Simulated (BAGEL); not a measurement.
# SnH2O2 (SMILES [OH][Sn][OH]): a chain of runs

We compute the energy (HF/x2c-SVPall), then a single-point energy (NEVPT2(2,2)/x2c-SVPall) of SnH2O2. 

The calculation is run with BAGEL 1.2.2.

2 further runs of the same task are left out: 2 set aside as unsound or not needed.

## Step 1: The system as given

SnH2O2: 5 atoms, total charge 0, spin state singlet. SMILES: `[OH][Sn][OH]`. One bond was lengthened or shortened from a relaxed shape.

Bond lengths: O1–Sn2 2.285 Å, Sn2–O3 1.966 Å, O1–H4 0.960 Å, O3–H5 0.964 Å. Angles: O1–Sn2–O3 91.9°, Sn2–O1–H4 116.9°, Sn2–O3–H5 111.9°.

## Step 2: The energy at HF/x2c-SVPall (DKH2, density fitting with AutoAux) (run 1)

job.json

```json
{ "bagel" : [

{
  "title" : "molecule",
  "basis" : "x2c-svpall.json",
  "df_basis" : "x2c-svpall-autoaux.json",
  "angstrom" : false,
  "dkh" : true,
  "geometry" : [
    { "atom" : "O", "xyz" : [ -2.09547384,  0.65391705, -1.56088165 ] },
    { "atom" : "Sn", "xyz" : [ -0.29045091, -1.78371249,  1.51348165 ] },
    { "atom" : "O", "xyz" : [  2.95137426,  0.00548021,  1.20205479 ] },
    { "atom" : "H", "xyz" : [ -3.82816372,  0.30734128, -1.97208606 ] },
    { "atom" : "H", "xyz" : [  2.88598974,  1.31354863, -0.06292788 ] }
  ]
},
{ "title" : "hf" },
{ "title" : "print", "file" : "orbitals.molden", "orbitals" : true }

]}
```

The basis set x2c-SVPall is read from a file made from the Basis Set Exchange's data (not shown).

Launch:

```sh
$ BAGEL_NUM_THREADS=1 BAGEL job.json > job.out
```

Output:

```text
* using 1 threads per process

  ===============================================================
  ===============================================================

  *** Geometry ***

  { "atom" : "O", "xyz" : [     -2.095474,      0.653917,     -1.560882 ] },
  { "atom" : "Sn", "xyz" : [     -0.290451,     -1.783712,      1.513482 ] },
  { "atom" : "O", "xyz" : [      2.951374,      0.005480,      1.202055 ] },
  { "atom" : "H", "xyz" : [     -3.828164,      0.307341,     -1.972086 ] },
  { "atom" : "H", "xyz" : [      2.885990,      1.313549,     -0.062928 ] },

  Number of auxiliary basis functions:      632

  Since a DF basis is specified, we compute 2- and 3-index integrals:
    o Being stored without compression. Storage requirement is 0.028 GB

  Number of basis functions:       74
  Number of electrons      :       68

    * METHOD: MOLECULE                             0.30

  *** RHF ***

  === Nuclear Repulsion ===
   242.7556913621

      * DIIS with orbital gradients will be used.

  === RHF iteration (x2c-svpall.json) ===
      0      -6322.00209871          0.02877046           0.12
      1      -6322.09384398          0.02721449           0.11
      2      -6322.37426514          0.00168457           0.11
      3      -6322.37624144          0.00094602           0.11
      4      -6322.37675745          0.00026427           0.11
      5      -6322.37684182          0.00008876           0.11
      6      -6322.37685616          0.00003248           0.11
      7      -6322.37685832          0.00000708           0.11
      8      -6322.37685842          0.00000272           0.11
      9      -6322.37685843          0.00000116           0.11
     10      -6322.37685843          0.00000043           0.11
     11      -6322.37685843          0.00000016           0.11
     12      -6322.37685843          0.00000007           0.11
     13      -6322.37685843          0.00000003           0.11
     14      -6322.37685843          0.00000001           0.11
    * SCF iteration converged.

    * Permanent dipole moment:
           (    0.600342,     0.882103,    -0.578308) a.u.

    * METHOD: HF                                   2.05

    * METHOD: PRINT                                0.01

  ===============================================================
```

It took 2.5 s on 1 thread of Arm Neoverse V2, shared host; peak memory 0.14 GiB.

## Step 3: A single-point energy at NEVPT2(2,2)/x2c-SVPall (DKH2, density fitting with AutoAux) (run 2)

nevpt2.json

```json
{ "bagel" : [

{
  "title" : "molecule",
  "basis" : "x2c-svpall.json",
  "df_basis" : "x2c-svpall-autoaux.json",
  "dkh" : true,
  "geometry" : [
    { "atom" : "O", "xyz" : [ -2.09547384,  0.65391705, -1.56088165 ] },
    { "atom" : "Sn", "xyz" : [ -0.29045091, -1.78371249,  1.51348165 ] },
    { "atom" : "O", "xyz" : [  2.95137426,  0.00548021,  1.20205479 ] },
    { "atom" : "H", "xyz" : [ -3.82816372,  0.30734128, -1.97208606 ] },
    { "atom" : "H", "xyz" : [  2.88598974,  1.31354863, -0.06292788 ] }
  ]
},
{ "title" : "hf" },
{ "title" : "casscf", "nstate" : 1, "nact" : 2, "nclosed" : 33, "active" : [34, 36], "maxiter" : 200, "natocc" : true },
{ "title" : "nevpt2", "nstate" : 1, "nact" : 2, "nclosed" : 33, "active" : [34, 36], "maxiter" : 200, "natocc" : true, "ncore" : 20 },
{ "title" : "print", "file" : "orbitals.molden", "orbitals" : true }

]}
```

The basis set x2c-SVPall is read from a file made from the Basis Set Exchange's data (not shown).

Launch:

```sh
$ BAGEL_NUM_THREADS=1 BAGEL nevpt2.json > nevpt2.out
```

Output:

```text
* using 1 threads per process

  ===============================================================
  ===============================================================

  *** Geometry ***

  { "atom" : "O", "xyz" : [     -2.095474,      0.653917,     -1.560882 ] },
  { "atom" : "Sn", "xyz" : [     -0.290451,     -1.783712,      1.513482 ] },
  { "atom" : "O", "xyz" : [      2.951374,      0.005480,      1.202055 ] },
  { "atom" : "H", "xyz" : [     -3.828164,      0.307341,     -1.972086 ] },
  { "atom" : "H", "xyz" : [      2.885990,      1.313549,     -0.062928 ] },

  Number of auxiliary basis functions:      632

  Since a DF basis is specified, we compute 2- and 3-index integrals:
    o Being stored without compression. Storage requirement is 0.028 GB

  Number of basis functions:       74
  Number of electrons      :       68

    * METHOD: MOLECULE                             0.30

  *** RHF ***

  === Nuclear Repulsion ===
   242.7556913621

      * DIIS with orbital gradients will be used.

  === RHF iteration (x2c-svpall.json) ===
      0      -6322.00209871          0.02877046           0.11
      1      -6322.09384398          0.02721449           0.11
      2      -6322.37426514          0.00168457           0.11
      3      -6322.37624144          0.00094602           0.11
      4      -6322.37675745          0.00026427           0.11
      5      -6322.37684182          0.00008876           0.12
      6      -6322.37685616          0.00003248           0.11
      7      -6322.37685832          0.00000708           0.11
      8      -6322.37685842          0.00000272           0.11
      9      -6322.37685843          0.00000116           0.11
     10      -6322.37685843          0.00000043           0.11
     11      -6322.37685843          0.00000016           0.12
     12      -6322.37685843          0.00000007           0.11
     13      -6322.37685843          0.00000003           0.11
     14      -6322.37685843          0.00000001           0.11
    * SCF iteration converged.

    * Permanent dipole moment:
           (    0.600342,     0.882103,    -0.578308) a.u.

    * METHOD: HF                                   2.06

  ---------------------------
      CASSCF calculation
  ---------------------------

    ==== Active orbitals : =====
         Orbital 34
         Orbital 36
    ============================

    * nstate   :      1
    * nclosed  :     33
    * nact     :      2
    * nvirt    :     39
  === CASSCF iteration (x2c-svpall.json) ===

    * Using the second-order algorithm

      0  0     -6322.38081480     8.29e-04      0.03

      1  0     -6322.38765719     9.47e-04      0.61

      2  0     -6322.39542652     3.04e-03      0.54

      3  0     -6322.39857493     2.52e-04      0.64

      4  0     -6322.39859600     2.85e-05      0.60

      5  0     -6322.39859648     2.26e-05      0.63

      6  0     -6322.39859663     1.50e-05      0.61

      7  0     -6322.39859668     9.45e-06      0.64

      8  0     -6322.39859670     5.85e-06      0.63

      9  0     -6322.39859671     3.60e-06      0.64

     10  0     -6322.39859671     2.22e-06      0.61

     11  0     -6322.39859671     1.36e-06      0.65

     12  0     -6322.39859671     8.37e-07      0.62

     13  0     -6322.39859671     5.15e-07      0.62

     14  0     -6322.39859671     3.16e-07      0.58

     15  0     -6322.39859671     1.94e-07      0.59

     16  0     -6322.39859671     1.19e-07      0.54

     17  0     -6322.39859671     7.34e-08      0.54

     18  0     -6322.39859671     4.51e-08      0.53

     19  0     -6322.39859671     2.77e-08      0.52

     20  0     -6322.39859671     1.70e-08      0.50

     21  0     -6322.39859671     1.05e-08      0.49

     22  0     -6322.39859671     6.42e-09      0.48

    * Second-order optimization converged. *

     guess   0:   closed 1.                   open ..

  === FCI iteration ===

      0  0     -6322.37562802     8.62e-02      0.00
      1  0     -6322.39836058     6.82e-03      0.00
      2  0 *   -6322.39859671     8.74e-16      0.00

     * ci vector, state   0, <S^2> = 0.0000
       2.     0.9912165286
       .2    -0.1322489829

    * METHOD: CASSCF                              13.19

    * freezing 20 orbitals

  === DF-NEVPT2 calculation ===

    * 3-index integral transformation done
    * assembly done

      NEVPT2 correlation energy:   -0.5044616382      0.08

          (+0)     -0.3565430791
          (+0)'    -0.0947158875
          (+1)     -0.0097256975
          (+1)'    -0.0013293603
          (+2)     -0.0007858485
          (-1)     -0.0366285734
          (-1)'    -0.0001784760
          (-2)     -0.0045547159

      NEVPT2 total energy:       -6322.9030583517

    * METHOD: NEVPT2                               0.26

    * METHOD: PRINT                                0.01

  ===============================================================
```

Run time: 16 s. Hardware: 1 thread of Arm Neoverse V2, shared host; peak memory 0.15 GiB.

## Step 4: Results

| quantity | value |
| --- | --- |
| run 1, HF/x2c-SVPall: total energy | -6322.37686 Eh |
| run 1, HF/x2c-SVPall: dipole moment | 3.08 D |
| run 1, HF/x2c-SVPall: HOMO energy | -10.07 eV |
| run 1, HF/x2c-SVPall: LUMO energy | 0.43 eV |
| run 1, HF/x2c-SVPall: HOMO–LUMO gap | 10.50 eV |
| run 2, NEVPT2(2,2)/x2c-SVPall: total energy | -6322.90306 Eh |
